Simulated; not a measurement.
# GaP (oS8 Cmcm): the structure under pressure, part 2 of 3

Aim: for GaP (oS8 Cmcm), follow the structure under pressure.

DFT LDA, scalar-relativistic, plane waves, PAW.

**3. Cell and atoms relaxed at 42.7 GPa**

It takes the final geometry of step 2.

input.yaml

```yaml
crystal:
  lattice:
    - [2.3446076269, -2.4491103724, 0.0]
    - [2.3446076269, 2.4491103724, 0.0]
    - [0.0, 0.0, 4.5115897689]
  atoms:
    - { symbol: Ga, position: [0.3394476257, 0.6605523743, 0.25] }
    - { symbol: Ga, position: [0.6605523743, 0.3394476257, 0.75] }
    - { symbol: P, position: [0.8312019443, 0.1687980557, 0.25] }
    - { symbol: P, position: [0.1687980557, 0.8312019443, 0.75] }
scf:
  occupations: { method: gaussian, width: 0.1 }
output:
  forces: true
  stress: true
  eigenvalues: true
hamiltonian:
  xc: lda
basis:
  ecutwfc: 500
kpoints:
  mp_grid: { grid: [14, 14, 12] }
relax:
  f_tol: 0.005
  max_steps: 60
  cell: { stress_tol: 0.05, p_target: 42.7 }
```

Started as:

```bash
$ dft run input.yaml --threads 4 --pin off --max-ram 10240MiB --backend cpu --events-out ev --progress --plain --runs-dir out
```

The program printed:

```text
Warning: RAYON_NUM_THREADS=4 ignored (pool sized by the plan → 4); use --threads N
Engine: dft, x86_64-unknown-linux-gnu
Pseudopotentials: kind: paw
Pseudopotential: Ga, paw, valence charge 13, recommended cutoff 420 eV (normal), Ga.paw
Pseudopotential: P, paw, valence charge 5, recommended cutoff 420 eV (normal), P.paw
Functional definition: SPW92
  exchange = slater_x
  correlation = pw_c
Crystal: 4 atoms, lattice volume = 51.813 Å³
Basis set: ecut = 500 eV, 1325 PW (Γ)
Bands: 22, of which v1, the nominal top of the filled ones, is band 18 counted from 1 (17 counted from 0)
Symmetry: 8 space group operations
Space group: Cmcm (ITA 63), of the structure as read, at distance tolerance 3.7e-5 Å
k-points: 399 of 2352
Non-local potential: Ga, projectors of the file, l = 0: 2, l = 1: 2, l = 2: 3, l = 3: 1
Non-local potential: P, projectors of the file, l = 0: 2, l = 1: 2, l = 2: 2
PAW form: soft (Blöchl's): semilocal exchange-correlation on the pseudo side does not see the compensation charge
PAW frozen core: Ga, regenerated for the run's functional, and the local potential with it (the file was generated under x = pbe(κ = 0.804, μ = 0.2195149727645171), c = pbe(β = 0.06672455060314922))
PAW frozen core: P, regenerated for the run's functional, and the local potential with it (the file was generated under x = pbe(κ = 0.804, μ = 0.2195149727645171), c = pbe(β = 0.06672455060314922))
PAW one-centre angular grid: Ga, 590 points (default); XC on 64 Gauss nodes
PAW one-centre angular grid: P, 110 points (default); XC on 64 Gauss nodes
Initial density: superposition of atomic densities (neutral atoms: chi_scale 0, normalization atom), corrected by the library's trained network
Initial wavefunctions: pseudopotential atomic-orbital guess
Functional: x = slater, c = lda
SCF iter   1: F=—  HF=-8865.102960 eV  |F-HF|=—  |Δ(HF+E_count)|=         —  Δρ=9.15e-3  dr2=2.48e-2  ethr=1.77e-3  ⟨swp⟩=5.4  Hψ=39557  notcnv=0
preconditioner: auto → Kerker (q_TF=auto, 2.568 Å⁻¹)  [metal: Δε(μ)=0.002 eV  Ē_g=14.570 eV  σ=0.100 eV  W_gap=0.01  n_scr=16 (ndim 8)  ℏωp=31.0 eV  f_vac=0.000  D(μ)=1.08/eV (n_scr^D=6)]
SCF iter   2: F=—  HF=-8865.096451 eV  |F-HF|=—  |Δ(HF+E_count)|=   6.51e-3  Δρ=4.63e-3  dr2=9.16e-3  ethr=6.88e-5  ⟨swp⟩=2.0  Hψ=16816  notcnv=0
SCF iter   3: F=—  HF=-8865.094062 eV  |F-HF|=—  |Δ(HF+E_count)|=   2.39e-3  Δρ=1.61e-3  dr2=5.90e-4  ethr=2.55e-5  ⟨swp⟩=2.3  Hψ=15071  notcnv=0
SCF iter   4: F=—  HF=-8865.093289 eV  |F-HF|=—  |Δ(HF+E_count)|=   7.73e-4  Δρ=4.14e-4  dr2=6.19e-5  ethr=1.64e-6  ⟨swp⟩=2.2  Hψ=14019  notcnv=0
SCF iter   5: F=—  HF=-8865.093263 eV  |F-HF|=—  |Δ(HF+E_count)|=   2.53e-5  Δρ=7.69e-5  dr2=1.25e-6  ethr=1.72e-7  ⟨swp⟩=2.0  Hψ=15846  notcnv=0
SCF iter   6: F=—  HF=-8865.093264 eV  |F-HF|=—  |Δ(HF+E_count)|=   2.63e-7  Δρ=1.47e-5  dr2=9.32e-8  ethr=2.78e-10  ⟨swp⟩=3.9  Hψ=44823  notcnv=0
SCF iter   7: F=-8865.093264 eV  HF=-8865.093264 eV  |F-HF|=1.31e-9  |Δ(HF+E_count)|=   3.78e-8  Δρ=2.90e-6  dr2=3.53e-9  ethr=2.59e-10  ⟨swp⟩=4.4  Hψ=34515  notcnv=0
SCF 1 converged in 7 iterations: F = -8865.093264 eV  dr2 = 3.53e-9
relax step   1: F+E_penalty+E_count = -8865.09326368 eV  Δ(F+E_penalty+E_count) = +0.000e0 eV  max|allowed force component| = 1.298e-4 eV/Å  Δτ_max = 0.0000 Å  P = +30.700 GPa  Ω = 51.813 Å³  (7 SCF iters, dr2 threshold 1.00e-7 eV, accepted)
Crystal: 4 atoms, lattice volume = 49.128 Å³
Basis set: ecut = 500 eV, 1225 PW (Γ)
Initial density: handed on by an earlier stage of this run
Initial wavefunctions: those handed on with the density
iter 1 solved again at ethr=1.19e-5 eV; its pass at ethr=3.10e-3 eV (dr2=4.27e-3 eV) is discarded
SCF iter   1: F=—  HF=-8864.481452 eV  |F-HF|=—  |Δ(HF+E_count)|=         —  Δρ=3.66e-3  dr2=4.39e-3  ethr=1.19e-5  ⟨swp⟩=1.4  Hψ=49365  notcnv=0
preconditioner: auto → Kerker (q_TF=auto, 2.591 Å⁻¹)  [metal: Δε(μ)=0.008 eV  Ē_g=14.769 eV  σ=0.100 eV  W_gap=0.05  n_scr=14 (ndim 8)  ℏωp=31.8 eV  f_vac=0.000  D(μ)=1.10/eV (n_scr^D=6)]
SCF iter   2: F=—  HF=-8864.480110 eV  |F-HF|=—  |Δ(HF+E_count)|=   1.34e-3  Δρ=2.04e-3  dr2=1.34e-3  ethr=1.19e-5  ⟨swp⟩=1.0  Hψ=8778  notcnv=0
SCF iter   3: F=—  HF=-8864.479612 eV  |F-HF|=—  |Δ(HF+E_count)|=   4.99e-4  Δρ=3.88e-4  dr2=5.36e-5  ethr=3.73e-6  ⟨swp⟩=2.0  Hψ=15736  notcnv=0
SCF iter   4: F=—  HF=-8864.479560 eV  |F-HF|=—  |Δ(HF+E_count)|=   5.17e-5  Δρ=2.08e-4  dr2=8.30e-6  ethr=1.49e-7  ⟨swp⟩=2.0  Hψ=15977  notcnv=0
SCF iter   5: F=—  HF=-8864.479565 eV  |F-HF|=—  |Δ(HF+E_count)|=   5.19e-6  Δρ=3.78e-5  dr2=4.51e-7  ethr=2.30e-8  ⟨swp⟩=2.0  Hψ=13594  notcnv=0
SCF iter   6: F=-8864.479565 eV  HF=-8864.479565 eV  |F-HF|=1.95e-9  |Δ(HF+E_count)|=   1.20e-7  Δρ=7.97e-6  dr2=2.46e-8  ethr=1.11e-9  ⟨swp⟩=4.3  Hψ=31968  notcnv=0
SCF 2 converged in 6 iterations: F = -8864.479565 eV  dr2 = 2.46e-8
relax step   2: F+E_penalty+E_count = -8864.47956522 eV  Δ(F+E_penalty+E_count) = +6.137e-1 eV  max|allowed force component| = 1.299e-1 eV/Å  Δτ_max = 0.0242 Å  P = +43.432 GPa  Ω = 49.128 Å³  energy of the carried Pulay correction = +3.000e-4 eV  (6 SCF iters, dr2 threshold 4.00e-7 eV, accepted)
Crystal: 4 atoms, lattice volume = 49.163 Å³
iter 1 solved again at ethr=4.34e-7 eV; its pass at ethr=3.10e-3 eV (dr2=1.56e-4 eV) is discarded
SCF iter   1: F=—  HF=-8864.491518 eV  |F-HF|=—  |Δ(HF+E_count)|=         —  Δρ=7.46e-4  dr2=1.71e-4  ethr=4.34e-7  ⟨swp⟩=3.1  Hψ=50076  notcnv=0
preconditioner: auto → Kerker (q_TF=auto, 2.590 Å⁻¹)  [metal: Δε(μ)=0.005 eV  Ē_g=14.802 eV  σ=0.100 eV  W_gap=0.03  n_scr=14 (ndim 8)  ℏωp=31.8 eV  f_vac=0.000  D(μ)=1.13/eV (n_scr^D=6)]
SCF iter   2: F=—  HF=-8864.491484 eV  |F-HF|=—  |Δ(HF+E_count)|=   3.32e-5  Δρ=4.29e-4  dr2=5.89e-5  ethr=4.34e-7  ⟨swp⟩=1.0  Hψ=8778  notcnv=0
SCF iter   3: F=—  HF=-8864.491470 eV  |F-HF|=—  |Δ(HF+E_count)|=   1.49e-5  Δρ=6.98e-5  dr2=1.57e-6  ethr=1.64e-7  ⟨swp⟩=3.0  Hψ=16173  notcnv=0
SCF iter   4: F=-8864.491468 eV  HF=-8864.491468 eV  |F-HF|=1.72e-7  |Δ(HF+E_count)|=   1.43e-6  Δρ=3.09e-5  dr2=2.95e-7  ethr=1.11e-9  ⟨swp⟩=6.9  Hψ=47389  notcnv=0
SCF 3 converged in 4 iterations: F = -8864.491468 eV  dr2 = 2.95e-7
relax step   3: F+E_penalty+E_count = -8864.49146798 eV  Δ(F+E_penalty+E_count) = -1.190e-2 eV  max|allowed force component| = 1.033e-1 eV/Å  Δτ_max = 0.0089 Å  P = +42.997 GPa  Ω = 49.163 Å³  energy of the carried Pulay correction = +2.961e-4 eV  (4 SCF iters, dr2 threshold 4.00e-7 eV, accepted)
Crystal: 4 atoms, lattice volume = 48.901 Å³
Basis set: ecut = 500 eV, 1217 PW (Γ)
iter 1 solved again at ethr=1.97e-5 eV; its pass at ethr=3.10e-3 eV (dr2=7.11e-3 eV) is discarded
SCF iter   1: F=—  HF=-8864.431559 eV  |F-HF|=—  |Δ(HF+E_count)|=         —  Δρ=5.16e-3  dr2=7.46e-3  ethr=1.97e-5  ⟨swp⟩=1.7  Hψ=49486  notcnv=0
preconditioner: auto → Kerker (q_TF=auto, 2.593 Å⁻¹)  [metal: Δε(μ)=0.002 eV  Ē_g=14.810 eV  σ=0.100 eV  W_gap=0.01  n_scr=14 (ndim 8)  ℏωp=31.9 eV  f_vac=0.000  D(μ)=1.23/eV (n_scr^D=6)]
SCF iter   2: F=—  HF=-8864.430250 eV  |F-HF|=—  |Δ(HF+E_count)|=   1.31e-3  Δρ=2.98e-3  dr2=2.67e-3  ethr=1.97e-5  ⟨swp⟩=1.0  Hψ=8778  notcnv=0
SCF iter   3: F=—  HF=-8864.429618 eV  |F-HF|=—  |Δ(HF+E_count)|=   6.31e-4  Δρ=4.30e-4  dr2=5.05e-5  ethr=7.42e-6  ⟨swp⟩=2.8  Hψ=15778  notcnv=0
SCF iter   4: F=—  HF=-8864.429575 eV  |F-HF|=—  |Δ(HF+E_count)|=   4.30e-5  Δρ=2.03e-4  dr2=1.19e-5  ethr=1.40e-7  ⟨swp⟩=2.0  Hψ=15953  notcnv=0
SCF iter   5: F=—  HF=-8864.429571 eV  |F-HF|=—  |Δ(HF+E_count)|=   4.18e-6  Δρ=5.90e-5  dr2=1.16e-6  ethr=3.31e-8  ⟨swp⟩=2.0  Hψ=12904  notcnv=0
SCF iter   6: F=-8864.429571 eV  HF=-8864.429571 eV  |F-HF|=5.67e-9  |Δ(HF+E_count)|=   1.82e-7  Δρ=8.70e-6  dr2=2.81e-8  ethr=1.11e-9  ⟨swp⟩=5.5  Hψ=40730  notcnv=0
SCF 4 converged in 6 iterations: F = -8864.429571 eV  dr2 = 2.81e-8
relax step   4: F+E_penalty+E_count = -8864.42957113 eV  Δ(F+E_penalty+E_count) = +6.190e-2 eV  max|allowed force component| = 2.205e-2 eV/Å  Δτ_max = 0.0603 Å  P = +42.858 GPa  Ω = 48.901 Å³  energy of the carried Pulay correction = +3.266e-4 eV  (6 SCF iters, dr2 threshold 4.00e-7 eV, accepted)
Crystal: 4 atoms, lattice volume = 48.874 Å³
Basis set: ecut = 500 eV, 1223 PW (Γ)
iter 1 solved again at ethr=9.53e-7 eV; its pass at ethr=3.10e-3 eV (dr2=3.43e-4 eV) is discarded
SCF iter   1: F=—  HF=-8864.423120 eV  |F-HF|=—  |Δ(HF+E_count)|=         —  Δρ=1.02e-3  dr2=3.72e-4  ethr=9.53e-7  ⟨swp⟩=2.3  Hψ=48555  notcnv=0
preconditioner: auto → Kerker (q_TF=auto, 2.593 Å⁻¹)  [metal: Δε(μ)=0.008 eV  Ē_g=14.799 eV  σ=0.100 eV  W_gap=0.04  n_scr=14 (ndim 8)  ℏωp=31.9 eV  f_vac=0.000  D(μ)=1.26/eV (n_scr^D=6)]
SCF iter   2: F=—  HF=-8864.423045 eV  |F-HF|=—  |Δ(HF+E_count)|=   7.51e-5  Δρ=5.92e-4  dr2=1.29e-4  ethr=9.53e-7  ⟨swp⟩=1.0  Hψ=8778  notcnv=0
SCF iter   3: F=—  HF=-8864.423011 eV  |F-HF|=—  |Δ(HF+E_count)|=   3.43e-5  Δρ=9.93e-5  dr2=3.02e-6  ethr=3.58e-7  ⟨swp⟩=2.6  Hψ=14747  notcnv=0
SCF iter   4: F=—  HF=-8864.423009 eV  |F-HF|=—  |Δ(HF+E_count)|=   2.25e-6  Δρ=4.32e-5  dr2=5.84e-7  ethr=1.11e-9  ⟨swp⟩=7.0  Hψ=50330  notcnv=0
SCF iter   5: F=-8864.423008 eV  HF=-8864.423008 eV  |F-HF|=3.08e-8  |Δ(HF+E_count)|=   2.50e-7  Δρ=1.32e-5  dr2=5.54e-8  ethr=1.11e-9  ⟨swp⟩=4.6  Hψ=35384  notcnv=0
SCF 5 converged in 5 iterations: F = -8864.423008 eV  dr2 = 5.54e-8
relax step   5: F+E_penalty+E_count = -8864.42300836 eV  Δ(F+E_penalty+E_count) = +6.563e-3 eV  max|allowed force component| = 1.106e-2 eV/Å  Δτ_max = 0.0124 Å  P = +42.632 GPa  Ω = 48.874 Å³  energy of the carried Pulay correction = +3.294e-4 eV  (5 SCF iters, dr2 threshold 4.00e-7 eV, accepted)
Crystal: 4 atoms, lattice volume = 48.820 Å³
iter 1 solved again at ethr=5.11e-7 eV; its pass at ethr=3.10e-3 eV (dr2=1.84e-4 eV) is discarded
SCF iter   1: F=—  HF=-8864.408985 eV  |F-HF|=—  |Δ(HF+E_count)|=         —  Δρ=7.47e-4  dr2=2.02e-4  ethr=5.11e-7  ⟨swp⟩=2.4  Hψ=48444  notcnv=0
preconditioner: auto → Kerker (q_TF=auto, 2.593 Å⁻¹)  [metal: Δε(μ)=0.009 eV  Ē_g=14.798 eV  σ=0.100 eV  W_gap=0.05  n_scr=14 (ndim 8)  ℏωp=31.9 eV  f_vac=0.000  D(μ)=1.25/eV (n_scr^D=6)]
SCF iter   2: F=—  HF=-8864.408944 eV  |F-HF|=—  |Δ(HF+E_count)|=   4.02e-5  Δρ=4.38e-4  dr2=7.23e-5  ethr=5.11e-7  ⟨swp⟩=1.0  Hψ=8778  notcnv=0
SCF iter   3: F=—  HF=-8864.408924 eV  |F-HF|=—  |Δ(HF+E_count)|=   2.09e-5  Δρ=4.89e-5  dr2=7.53e-7  ethr=2.01e-7  ⟨swp⟩=2.0  Hψ=11439  notcnv=0
SCF iter   4: F=—  HF=-8864.408924 eV  |F-HF|=—  |Δ(HF+E_count)|=   1.41e-9  Δρ=2.10e-5  dr2=1.37e-7  ethr=8.74e-10  ⟨swp⟩=6.8  Hψ=48249  notcnv=0
SCF iter   5: F=-8864.408923 eV  HF=-8864.408923 eV  |F-HF|=5.86e-10  |Δ(HF+E_count)|=   2.00e-7  Δρ=6.92e-6  dr2=1.38e-8  ethr=3.82e-10  ⟨swp⟩=5.2  Hψ=39102  notcnv=0
SCF 6 converged in 5 iterations: F = -8864.408923 eV  dr2 = 1.38e-8
relax step   6: F+E_penalty+E_count = -8864.40892331 eV  Δ(F+E_penalty+E_count) = +1.409e-2 eV  max|allowed force component| = 2.460e-3 eV/Å  Δτ_max = 0.0092 Å  P = +42.685 GPa  Ω = 48.820 Å³  energy of the carried Pulay correction = +3.358e-4 eV  (5 SCF iters, dr2 threshold 3.15e-7 eV, accepted)
Crystal: 4 atoms, lattice volume = 48.810 Å³
iter 1 solved again at ethr=1.63e-8 eV; its pass at ethr=3.10e-3 eV (dr2=5.86e-6 eV) is discarded
SCF iter   1: F=—  HF=-8864.406175 eV  |F-HF|=—  |Δ(HF+E_count)|=         —  Δρ=1.29e-4  dr2=6.73e-6  ethr=1.63e-8  ⟨swp⟩=2.7  Hψ=47558  notcnv=0
preconditioner: auto → Kerker (q_TF=auto, 2.593 Å⁻¹)  [metal: Δε(μ)=0.007 eV  Ē_g=14.797 eV  σ=0.100 eV  W_gap=0.04  n_scr=16 (ndim 8)  ℏωp=31.9 eV  f_vac=0.000  D(μ)=1.24/eV (n_scr^D=6)]
SCF iter   2: F=—  HF=-8864.406173 eV  |F-HF|=—  |Δ(HF+E_count)|=   1.44e-6  Δρ=7.68e-5  dr2=2.45e-6  ethr=1.63e-8  ⟨swp⟩=1.0  Hψ=8790  notcnv=0
SCF iter   3: F=—  HF=-8864.406173 eV  |F-HF|=—  |Δ(HF+E_count)|=   7.63e-7  Δρ=9.51e-6  dr2=2.63e-8  ethr=6.82e-9  ⟨swp⟩=2.0  Hψ=11580  notcnv=0
SCF iter   4: F=—  HF=-8864.406173 eV  |F-HF|=—  |Δ(HF+E_count)|=  1.89e-10  Δρ=4.98e-6  dr2=7.87e-9  ethr=4.51e-11  ⟨swp⟩=5.3  Hψ=39810  notcnv=0
SCF iter   5: F=-8864.406173 eV  HF=-8864.406173 eV  |F-HF|=1.09e-10  |Δ(HF+E_count)|=   1.05e-8  Δρ=1.33e-6  dr2=5.36e-10  ethr=2.19e-11  ⟨swp⟩=4.2  Hψ=32309  notcnv=0
SCF 7 converged in 5 iterations: F = -8864.406173 eV  dr2 = 5.36e-10
relax step   7: F+E_penalty+E_count = -8864.40617254 eV  Δ(F+E_penalty+E_count) = +2.751e-3 eV  max|allowed force component| = 3.709e-4 eV/Å  Δτ_max = 0.0016 Å  P = +42.700 GPa  Ω = 48.810 Å³  energy of the carried Pulay correction = +3.370e-4 eV  (5 SCF iters, dr2 threshold 1.63e-8 eV, accepted)
Initial wavefunctions: pseudopotential atomic-orbital guess (no wavefunctions were taken with the density)
iter 1 solved again at ethr=2.03e-8 eV; its pass at ethr=3.10e-3 eV (dr2=7.32e-6 eV) is discarded
SCF iter   1: F=—  HF=-8864.405870 eV  |F-HF|=—  |Δ(HF+E_count)|=         —  Δρ=3.44e-5  dr2=7.51e-8  ethr=2.03e-8  ⟨swp⟩=3.1  Hψ=66595  notcnv=0
preconditioner: auto → Kerker (q_TF=auto, 2.593 Å⁻¹)  [metal: Δε(μ)=0.006 eV  Ē_g=14.796 eV  σ=0.100 eV  W_gap=0.03  n_scr=16 (ndim 8)  ℏωp=31.9 eV  f_vac=0.000  D(μ)=1.24/eV (n_scr^D=6)]
SCF iter   2: F=—  HF=-8864.405870 eV  |F-HF|=—  |Δ(HF+E_count)|=   1.11e-7  Δρ=2.12e-5  dr2=4.84e-8  ethr=2.09e-10  ⟨swp⟩=2.0  Hψ=13711  notcnv=0
SCF iter   3: F=—  HF=-8864.405870 eV  |F-HF|=—  |Δ(HF+E_count)|=   3.06e-8  Δρ=3.51e-6  dr2=7.41e-10  ethr=1.35e-10  ⟨swp⟩=2.2  Hψ=14194  notcnv=0
SCF iter   4: F=—  HF=-8864.405870 eV  |F-HF|=—  |Δ(HF+E_count)|=   5.24e-9  Δρ=9.45e-7  dr2=2.37e-10  ethr=2.06e-12  ⟨swp⟩=2.0  Hψ=16057  notcnv=0
SCF iter   5: F=-8864.405870 eV  HF=-8864.405870 eV  |F-HF|=1.82e-12  |Δ(HF+E_count)|=  4.55e-10  Δρ=2.37e-7  dr2=1.06e-11  ethr=1.00e-12  ⟨swp⟩=3.1  Hψ=38961  notcnv=0
SCF 8 converged in 5 iterations: F = -8864.405870 eV  dr2 = 1.06e-11
relax step   8: F+E_penalty+E_count = -8864.40587006 eV  Δ(F+E_penalty+E_count) = +3.025e-4 eV  max|allowed force component| = 3.796e-4 eV/Å  Δτ_max = 0.0000 Å  P = +42.697 GPa  Ω = 48.810 Å³  stress off target by 1.00e-2 GPa  SCF on the basis re-selected at this cell (its energy is not comparable with the rows above)  (5 SCF iters)
basis re-selected at this cell: Δ(F+E_penalty+E_count) = +3.025e-4 eV, ΔP = -0.002 GPa vs the last step (what re-selecting the basis moved, of the pressure what is left beyond the Pulay correction that the steps carried, after the strain that the cell walked since its last selection, with what the two solves' SCF thresholds leave and, on support functions, any second-order correction that the steps lacked; it is no measure of the basis error at this ecutwfc). The dense FFT grid was sized anew with the basis: this SCF ran on 25×25×32 points, the steps before it on 25×25×36, so part of this shift can come from that change (see relax.cell in the input reference). This SCF's stress stands 1.00e-2 GPa from its target on what of the cell is left free (relax.cell.stress_tol is 5.00e-2 GPa) and its largest allowed force component is 3.80e-4 eV/Å (relax.f_tol is 5.00e-3 eV/Å): within both
SCF converged after 5 iterations
Free energy (F): -8864.405870 eV
Harris-Foulkes:  -8864.405870 eV  (|F-HF|=1.82e-12)
Internal energy: -8864.399652 eV  (E = F + TS)
E sigma→0 (E₀):  -8864.402761 eV
Entropy (-TS):   -0.006218 eV (-1.554 meV/atom)
Fermi energy:    15.196710 eV
--- Per-component energies (eV) ---
  E_band       = 122.973777
  E_kinetic    = 396.590149
  E_local      = -3486.321548  (includes V_loc(G=0)·N_el)
  E_nonlocal   = 924.966194
  E_hartree    = 1690.478713
  E_xc         = -272.383942
  E_vxc        = -254.802216  (∫ρ·V_xc dr)
  E_paw        = -4902.769566  (= ΣΔE_a)
  E_vpaw       = -838.416305  (= ΣTr[D̂ρ^β])
  E_aug_tail   = -0.000076  (compensation charges beyond the density's cutoff)
  E_ewald      = -3218.651239
  E_core_change = 3.691663  (= ΣΔE_core)
  E_smearing   = -0.006218  (= −TS)
  E_closure    = -0.000000  (closes the sum)
  Σ components = -8864.405870   (vs F -8864.405870, Δ=0.00e0)
--- Forces (eV/Å), atoms counted from 1 ---
  atom   1  Ga     0.00000000    -0.00037962     0.00000000
  atom   2  Ga    -0.00000000     0.00037962     0.00000000
  atom   3  P     -0.00000000     0.00011353     0.00000000
  atom   4  P      0.00000000    -0.00011353     0.00000000
  max |Σ_I F_I| component: 1.39e-17 eV/Å
--- Stress (GPa, compression-positive) ---
       42.697227       0.000000      -0.000000
        0.000000      42.690004       0.000000
       -0.000000       0.000000      42.705170
  P = ⅓ Tr σ = 42.6975 GPa (426.975 kbar)
--- Band table (eV; the first three rows and the last of 399) ---
  k-point 0: bands = ["-1.7822", "-0.9519", "-0.6702", "-0.6346", "-0.5871", "-0.5351", "-0.5164", "-0.4411", "-0.4368", "-0.3913", "-0.3450", "5.4810", "6.5950", "10.5165", "10.7356", "11.3568", "12.2767", "16.3618", "17.4811", "18.1436", "18.7725", "19.2946"]
  k-point 1: bands = ["-1.7328", "-0.9586", "-0.6558", "-0.6383", "-0.5914", "-0.5464", "-0.5139", "-0.4444", "-0.4298", "-0.3870", "-0.3367", "4.7477", "7.3825", "10.5547", "10.8115", "11.3861", "12.2831", "15.9492", "16.8793", "18.5576", "19.0894", "19.4490"]
  k-point 2: bands = ["-1.5890", "-0.9732", "-0.6443", "-0.6203", "-0.6023", "-0.5698", "-0.5054", "-0.4587", "-0.4064", "-0.3759", "-0.3209", "3.7175", "8.5418", "10.6661", "11.0678", "11.4711", "12.2974", "15.1975", "15.9862", "18.6408", "19.2680", "19.6079"]
  k-point 398: bands = ["-1.0074", "-1.0074", "-0.7246", "-0.7246", "-0.4948", "-0.4948", "-0.3436", "-0.3436", "-0.3365", "-0.3365", "5.0736", "5.0736", "6.7846", "6.7846", "8.2500", "8.2500", "8.2790", "8.2790", "18.5746", "18.5746", "21.8547", "21.8547"]
--- Relaxed structure (7 steps of the walk, 7 accepted, 1 SCFs on fresh bases) ---
  F+E_penalty+E_count = -8864.40587006 eV   max|allowed force component| = 3.796e-4 eV/Å   (the final SCF, on the basis selected at the relaxed cell)
  cell:  # Å, volume = 48.8098 Å³
    - [2.3036701816754763, -2.4228824195167387, 0.0]
    - [2.3036701816754763, 2.4228824195167387, 0.0]
    - [0.0, 0.0, 4.372449294895437]
  atoms:
    - { symbol: Ga, position: [0.35733940277020204, 0.642660597229798, 0.25] }
    - { symbol: Ga, position: [0.642660597229798, 0.35733940277020204, 0.7499999999999999] }
    - { symbol: P, position: [0.8550107619431413, 0.14498923805685876, 0.25] }
    - { symbol: P, position: [0.14498923805685876, 0.8550107619431413, 0.7499999999999999] }
```

Wall time 70 s (4 threads of Intel Xeon Platinum 8259CL at 2.50GHz (Skylake/Cascade Lake), shared host); peak memory 0.79 GiB.

Relaxation path:

```
step  energy from step 1 (eV/cell)  largest force component (eV/Å)  pressure (GPa)  volume (Å³)
   1                        0.0000                          0.0001           30.70        51.81
   2                        0.6137                          0.1299           43.43        49.13
   3                        0.6018                          0.1033           43.00        49.16
   4                        0.6637                          0.0221           42.86        48.90
   5                        0.6703                          0.0111           42.63        48.87
   6                        0.6843                          0.0025           42.68        48.82
   7                        0.6871                          0.0004           42.70        48.81
   8                        0.6874                          0.0004           42.70        48.81
```

Step 1 is the start. Step 8 repeats the geometry before it on a plane-wave basis chosen anew for that cell, so its energy need not be comparable with the rows above.

Lengths and angles in the start's conventional setting:

«Before» is this run's own start.

|  | before | after | change |
| --- | --- | --- | --- |
| a (Å) | 4.689 | 4.607 | -1.7 % |
| b (Å) | 4.898 | 4.846 | -1.1 % |
| c (Å) | 4.512 | 4.372 | -3.1 % |
| volume (Å³/atom) | 12.95 | 12.20 | -5.8 % |
| shortest distance (Å) | 2.345 | 2.304 | -1.8 % |
| space group (0.01 Å) | Cmcm | Cmcm | same |

Forces and stress were held to the start's 8 operations: a distortion of lower symmetry was not tested.

[end of part 2 of 3]
